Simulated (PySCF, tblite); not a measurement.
# CH₁₁GeNSi₂: geometry, infrared bands and NMR shifts

What infrared bands and NMR shifts should CH₁₁GeNSi₂ (`[CH3][GeH2][Si@@H](N)[SiH3]`) show?

Programs: tblite 0.8.0 and PySCF 2.14.0, with density-fitted response routines of our own. Each step states its level of theory. These are calculated values for one molecule in the gas phase, unless marked as measured. Atoms count from 0, in the outputs and in this text.

### 1 The starting structure

16 atoms, charge 0, multiplicity 1; geometry from: force field or distance geometry start.

Bonds of the start (Å): C0–Ge1 1.92, Ge1–Si2 2.31, Si2–N3 1.78, Si2–Si4 2.22, C0–H5 1.09, C0–H6 1.10, C0–H7 1.13, Ge1–H8 1.57, Ge1–H9 1.55, Si2–H10 1.47, N3–H11 1.05, N3–H12 1.04, Si4–H13 1.46, Si4–H14 1.47, Si4–H15 1.46.

### 2 Optimising the geometry with GFN2-xTB

What the job is given:

```
{"job": {"kind": "relax", "xc": "GFN2-xTB", "basis": "xTB"}, "charge": 0, "multiplicity": 1}
C     -2.346800     0.490500     0.035500
Ge    -1.181000    -0.541000     1.156600
Si     1.003400    -0.617200     0.423800
N      1.199500    -1.474700    -1.123900
Si     1.775500     1.461700     0.381800
H     -1.831200     0.997400    -0.785000
H     -3.113600    -0.184000    -0.385700
H     -2.895000     1.239900     0.676700
H     -1.147300     0.182700     2.546100
H     -1.732000    -1.965100     1.431300
H      1.775600    -1.364000     1.426700
H      2.204500    -1.790500    -1.155700
H      0.532800    -2.263100    -1.244800
H      3.233500     1.540500     0.265300
H      1.347500     2.130600     1.620800
H      1.166900     2.165300    -0.745900
```

On the command line:

```console
$ OMP_NUM_THREADS=1 python probes_run.py task.json out
```

The driver reads the jobs from task.json and runs them one after another.

Output:

```text
step      E/eV     max force
  0    -436.22202    1.789
  1    -436.40091    0.775
  2    -436.46201    0.493
  3    -436.48984    0.623
  4    -436.54500    0.546
  5    -436.56826    0.453
  6    -436.59102    0.362
  7    -436.60883    0.459
  8    -436.62418    0.413
  9    -436.63363    0.263
 10    -436.63862    0.143
 11    -436.64149    0.190
 12    -436.64422    0.194
 13    -436.64691    0.163
 14    -436.64931    0.129
 15    -436.65125    0.115
 16    -436.65294    0.116
 17    -436.65476    0.113
 18    -436.65696    0.140
 19    -436.65939    0.113
 20    -436.66148    0.091
 21    -436.66314    0.104
 22    -436.66476    0.104
 23    -436.66649    0.109
 24    -436.66825    0.117
 25    -436.67000    0.096
 26    -436.67184    0.111
 27    -436.67411    0.137
 28    -436.67697    0.136
 29    -436.67997    0.132
 30    -436.68219    0.125
 31    -436.68449    0.117
 32    -436.68672    0.136
 33    -436.68890    0.102
 34    -436.69019    0.089
 35    -436.69146    0.083
 36    -436.69257    0.102
 37    -436.69371    0.108
 38    -436.69464    0.084
 39    -436.69524    0.055
 40    -436.69558    0.056
 41    -436.69589    0.069
 42    -436.69620    0.071
 43    -436.69651    0.058
 44    -436.69672    0.044
 45    -436.69689    0.038
 46    -436.69707    0.049
 47    -436.69733    0.049
 48    -436.69762    0.040
 49    -436.69783    0.030
 50    -436.69795    0.029
 51    -436.69805    0.033
 52    -436.69815    0.033
 53    -436.69828    0.026
 54    -436.69841    0.028
 55    -436.69855    0.036
 56    -436.69873    0.045
 57    -436.69897    0.054
 58    -436.69921    0.045
 59    -436.69940    0.031
 60    -436.69954    0.030
 61    -436.69969    0.033
 62    -436.69989    0.045
 63    -436.70012    0.046
 64    -436.70039    0.051
 65    -436.70071    0.047
 66    -436.70113    0.073
 67    -436.70168    0.086
 68    -436.70231    0.074
 69    -436.70298    0.075
 70    -436.70378    0.077
 71    -436.70496    0.121
 72    -436.70619    0.240
 73    -436.67919    0.779
 74    -436.70895    0.112
 75    -436.71009    0.075
 76    -436.71324    0.082
 77    -436.71389    0.082
 78    -436.71511    0.099
 79    -436.71680    0.095
 80    -436.71972    0.152
 81    -436.72179    0.202
 82    -436.72243    0.232
 83    -436.72487    0.063
 84    -436.72554    0.071
 85    -436.72664    0.095
 86    -436.72727    0.067
 87    -436.72861    0.072
 88    -436.72985    0.082
 89    -436.73084    0.075
 90    -436.73162    0.101
 91    -436.73224    0.077
 92    -436.73259    0.049
 93    -436.73288    0.050
 94    -436.73338    0.062
 95    -436.73385    0.070
 96    -436.73440    0.068
 97    -436.73496    0.069
 98    -436.73569    0.069
 99    -436.73632    0.125
100    -436.73708    0.113
101    -436.73768    0.056
102    -436.73819    0.033
103    -436.73842    0.034
104    -436.73878    0.043
105    -436.73901    0.041
106    -436.73918    0.047
107    -436.73932    0.031
108    -436.73942    0.020
109    -436.73948    0.031
110    -436.73952    0.020
111    -436.73959    0.026
112    -436.73971    0.030
113    -436.73990    0.029
114    -436.74001    0.021
115    -436.74008    0.021
116    -436.74013    0.021
117    -436.74020    0.019
118    -436.74029    0.022
119    -436.74042    0.032
120    -436.74057    0.035
121    -436.74071    0.025
122    -436.74081    0.022
123    -436.74089    0.023
124    -436.74099    0.026
125    -436.74112    0.028
126    -436.74126    0.030
127    -436.74141    0.026
128    -436.74153    0.030
129    -436.74165    0.027
130    -436.74174    0.022
131    -436.74179    0.018
132    -436.74183    0.009
```

The steps of the relaxation: (not every step is listed)

```
step  energy from step 0 (eV)  largest force (eV/Å)
   0                   0.0000                1.7887
   1                  -0.1789                0.7746
   2                  -0.2400                0.4930
   3                  -0.2678                0.6233
   4                  -0.3230                0.5455
   5                  -0.3462                0.4535
   6                  -0.3690                0.3615
   7                  -0.3868                0.4587
   8                  -0.4022                0.4126
  19                  -0.4374                0.1126
  30                  -0.4602                0.1245
  41                  -0.4739                0.0688
  52                  -0.4761                0.0329
  63                  -0.4781                0.0460
  74                  -0.4869                0.1122
  85                  -0.5046                0.0946
  96                  -0.5124                0.0678
 107                  -0.5173                0.0306
 118                  -0.5183                0.0217
 127                  -0.5194                0.0257
 128                  -0.5195                0.0298
 129                  -0.5196                0.0266
 130                  -0.5197                0.0220
 131                  -0.5198                0.0180
 132                  -0.5198                0.0095
```

Distances of close pairs at the start and the end, largest changes first:

```
   bond  before (Å)  after (Å)  change (Å)
Si2–Si4       2.218      2.314      +0.096
 C0–Ge1       1.918      1.974      +0.055
 Ge1–H8       1.567      1.515      -0.052
 Si2–N3       1.780      1.729      -0.051
Ge1–Si2       2.305      2.352      +0.047
 N3–H11       1.054      1.007      -0.047
  C0–H7       1.128      1.087      -0.042
 Ge1–H9       1.551      1.519      -0.032
```

The end geometry stands in the next job.

### 3 Vibrational analysis with GFN2-xTB

What the job is given:

```
{"job": {"kind": "ir", "xc": "GFN2-xTB", "basis": "xTB"}, "charge": 0, "multiplicity": 1}
C     -2.421746     0.414970     0.053312
Ge    -1.220152    -0.578133     1.263859
Si     1.039489    -0.611733     0.611272
N      1.032368    -1.413762    -0.920941
Si     1.983241     1.472461     0.264027
H     -2.110385     1.453348    -0.029571
H     -2.400245    -0.017597    -0.944018
H     -3.449538     0.399201     0.405612
H     -1.427770     0.022376     2.638984
H     -1.857796    -1.945386     1.444863
H      1.786979    -1.371359     1.642265
H      1.887756    -1.486798    -1.447466
H      0.502801    -2.265652    -1.023405
H      3.434507     1.403448     0.060548
H      1.766839     2.360232     1.410459
H      1.446053     2.173327    -0.906244
```

Output:

```text
mode    cm-1     km/mol
  1      -8.9      1.07
  2       6.9      0.17
  3      69.9      1.88
  4      91.7      1.24
  5     128.7      0.51
  6     150.8      1.84
  7     177.0      2.26
  8     238.0     16.58
  9     309.7     22.26
 10     320.2     18.58
 11     431.1     33.88
 12     439.2     16.14
 13     476.3      0.19
 14     517.4    115.29
 15     571.8      8.10
 16     582.8     98.59
 17     615.5    434.90
 18     630.9    152.92
 19     649.4    173.45
 20     779.3    623.70
 21     808.0    172.61
 22     810.5    114.35
 23     815.1    131.29
 24     821.0     83.55
 25     830.4     73.02
 26     875.9    186.70
 27     880.0    167.08
 28    1332.8      2.90
 29    1471.7      0.20
 30    1473.9      0.23
 31    1525.9     47.07
 32    1838.4    512.48
 33    1918.2    610.30
 34    2053.6    370.63
 35    2217.6    363.55
 36    2226.6    429.91
 37    2228.5    169.77
 38    3008.9     40.16
 39    3012.1     35.10
 40    3016.9     16.16
 41    3455.3      0.49
 42    3493.2      3.60
```

Which atoms move in the most intense modes:

```
cm⁻¹  km/mol                                   atoms
 616   434.9              H10 36 %, H9 27 %, H8 15 %
 779   623.7  H14 21 %, H15 19 %, H13 16 %, H12 13 %
 876   186.7                       N3 45 %, Si2 34 %
1838   512.5                        H9 73 %, H8 26 %
1918   610.3                        H8 73 %, H9 26 %
2054   370.6                                H10 97 %
2218   363.6                                H13 95 %
2227   429.9                      H14 49 %, H15 45 %
```

### 4 Shielding tensors: PBE0/pcSseg-1

The job, as its differences from that of step 3:

```diff
@@ -1,2 +1,2 @@
-{"job": {"kind": "ir", "xc": "GFN2-xTB", "basis": "xTB"}, "charge": 0, "multiplicity": 1}
+{"job": {"kind": "nmr", "xc": "PBE0", "basis": "pcSseg-1"}, "charge": 0, "multiplicity": 1}
 C     -2.421746     0.414970     0.053312
```

Level: GIAO PBE0/pcSseg-1 NMR shielding, non-relativistic, gas phase.

Output:

```text
coarse grid: 57736 points
cycle   1  E = -2754.5189079438  dE = -6.179e-01  |g| = 9.483e-01  |ddm| = 3.563e+00
cycle   2  E = -2754.4576612162  dE =  6.125e-02  |g| = 1.033e+00  |ddm| = 1.207e+00
cycle   3  E = -2754.6025827439  dE = -1.449e-01  |g| = 1.317e-01  |ddm| = 8.706e-01
cycle   4  E = -2754.6062831183  dE = -3.700e-03  |g| = 4.827e-02  |ddm| = 1.699e-01
cycle   5  E = -2754.6066491152  dE = -3.660e-04  |g| = 6.733e-03  |ddm| = 4.206e-02
cycle   6  E = -2754.6066589400  dE = -9.825e-06  |g| = 1.612e-03  |ddm| = 8.834e-03
final grid: 118184 points
cycle   7  E = -2754.6066335507  dE =  2.018e-07  |g| = 1.922e-03  |ddm| = 4.290e-03
cycle   8  E = -2754.6066329547  dE =  5.961e-07  |g| = 2.487e-03  |ddm| = 4.210e-03
cycle   9  E = -2754.6066346132  dE = -1.659e-06  |g| = 1.594e-04  |ddm| = 2.201e-03
cycle  10  E = -2754.6066346184  dE = -5.150e-09  |g| = 8.553e-06  |ddm| = 1.968e-04
cycle  11  E = -2754.6066346184  dE = -2.183e-11  |g| = 3.408e-06  |ddm| = 1.337e-05
converged SCF energy = -2754.6066346184

GIAO shielding tensors (ppm)
atom      isotropic    diamagn.    paramagn.     s11        s22        s33       span
  0 C      195.635     251.858     -56.222    191.571    196.317    199.017      7.446
  1 Ge    1587.164    2757.982   -1170.818   1519.728   1545.901   1695.863    176.135
  2 Si     394.131     879.499    -485.368    354.712    360.043    467.639    112.926
  3 N      268.500     316.474     -47.974    226.524    266.391    312.584     86.060
  4 Si     465.995     880.332    -414.337    449.251    464.937    483.797     34.546
  5 H       31.467      31.933      -0.467     25.652     29.308     39.440     13.789
  6 H       31.247      31.828      -0.581     25.678     29.114     38.950     13.271
  7 H       31.326      28.830       2.496     25.584     27.818     40.576     14.992
  8 H       28.077      30.278      -2.201     21.840     22.575     39.817     17.976
  9 H       27.814      30.181      -2.367     21.308     22.669     39.464     18.156
 10 H       26.089      28.409      -2.319     22.658     24.003     31.607      8.948
 11 H       31.857      30.483       1.374     23.058     28.262     44.252     21.194
 12 H       31.779      31.523       0.257     22.907     29.507     42.924     20.017
 13 H       28.120      28.757      -0.637     24.622     25.645     34.092      9.470
 14 H       28.326      29.190      -0.864     24.590     26.624     33.763      9.173
 15 H       28.168      29.773      -1.605     24.715     26.663     33.125      8.409
```

It took 34 s on 1 thread of Arm Neoverse V1, shared host; peak memory 0.86 GiB.

The references, computed at this level on geometries of the same kind, shield at (ppm): 1H TMS 31.72, 13C TMS 186.9, 29Si TMS 349.2, 15N NH3 267.7, 73Ge GeMe4 1331. Their shielding less the atom's gives the shift. The references are single molecules in the gas phase, so shifts against H2O, NH3, PH3, H3PO4 or CFCl3 are not on the usual liquid scales and can be off by tens of ppm. Atoms listed in one row are averaged.

```
        atoms                                environment  σ (ppm)  δ (ppm)
           C0                 methyl carbon bonded to Ge    195.6     -8.7
          H10  hydrogen on a silicon bonded to Ge, N, Si    26.09     5.63
           H9    hydrogen on a germanium bonded to C, Si    27.81     3.90
           H8    hydrogen on a germanium bonded to C, Si    28.08     3.64
H13, H14, H15         hydrogen on a silicon bonded to Si    28.20     3.51
   H5, H6, H7   hydrogen on a methyl carbon bonded to Ge    31.35     0.37
     H11, H12        hydrogen on a nitrogen bonded to Si    31.82    -0.10
          Ge1             germanium bonded to C, Si, 2 H     1587     -256
          Si2             silicon bonded to Ge, N, Si, H    394.1    -45.0
          Si4                  silicon bonded to Si, 3 H    466.0   -116.8
           N3                 nitrogen bonded to Si, 2 H    268.5     -0.8
```

The run also stored atomic charges by several schemes (e):

```
atoms  Mulliken    IAO  Hirshfeld  ESP fit
   C0     -0.54  -0.66      -0.20    -0.37
  Ge1     -0.05   0.34       0.23     0.31
  Si2      0.49   0.50       0.22     0.34
   N3     -0.63  -0.84      -0.32    -1.00
  Si4      0.17   0.27       0.21     0.25
```

Mayer bond orders: C0–Ge1 0.99, Ge1–Si2 0.89, Si2–N3 1.01, Si2–Si4 0.92.

### 5 Results

| quantity | value |
| --- | --- |
| strongest single infrared mode (GFN2-xTB) | 779 cm⁻¹, 624 km/mol |
| zero-point energy (GFN2-xTB) | 67.6 kcal/mol |
| 13C shifts against TMS (PBE0/pcSseg-1) | -8.7 ppm |
| 1H shifts against TMS (PBE0/pcSseg-1, means over atoms taken as alike) | 5.63, 3.90, 3.64, 3.51, 0.37, -0.10 ppm |
| 73Ge shifts against GeMe4 (PBE0/pcSseg-1) | -256 ppm |
| 29Si shifts against TMS (PBE0/pcSseg-1) | -45.0, -116.8 ppm |
| 15N shifts against NH3 (PBE0/pcSseg-1) | -0.8 ppm |

Relaxing lowered the energy by 0.520 eV in 132 steps; the close pair that moved most is Si2–Si4, from 2.218 to 2.314 Å. The lowest mode is slightly imaginary (9i cm⁻¹), a soft motion within the noise of the Hessian, so the minimum is not strictly shown. The strongest single mode, at 779 cm⁻¹, is spread over several atoms, H14, H15, H13, H12 among them. Unscaled tight-binding wavenumbers are off by several per cent, some by more. Its intensities can rank the bands wrongly. At PBE0/pcSseg-1: The largest span, 176 ppm, is at Ge1, where the paramagnetic term is -1171 ppm. Spin-orbit coupling is left out, which matters for shieldings and couplings at and beside the heavy atoms.
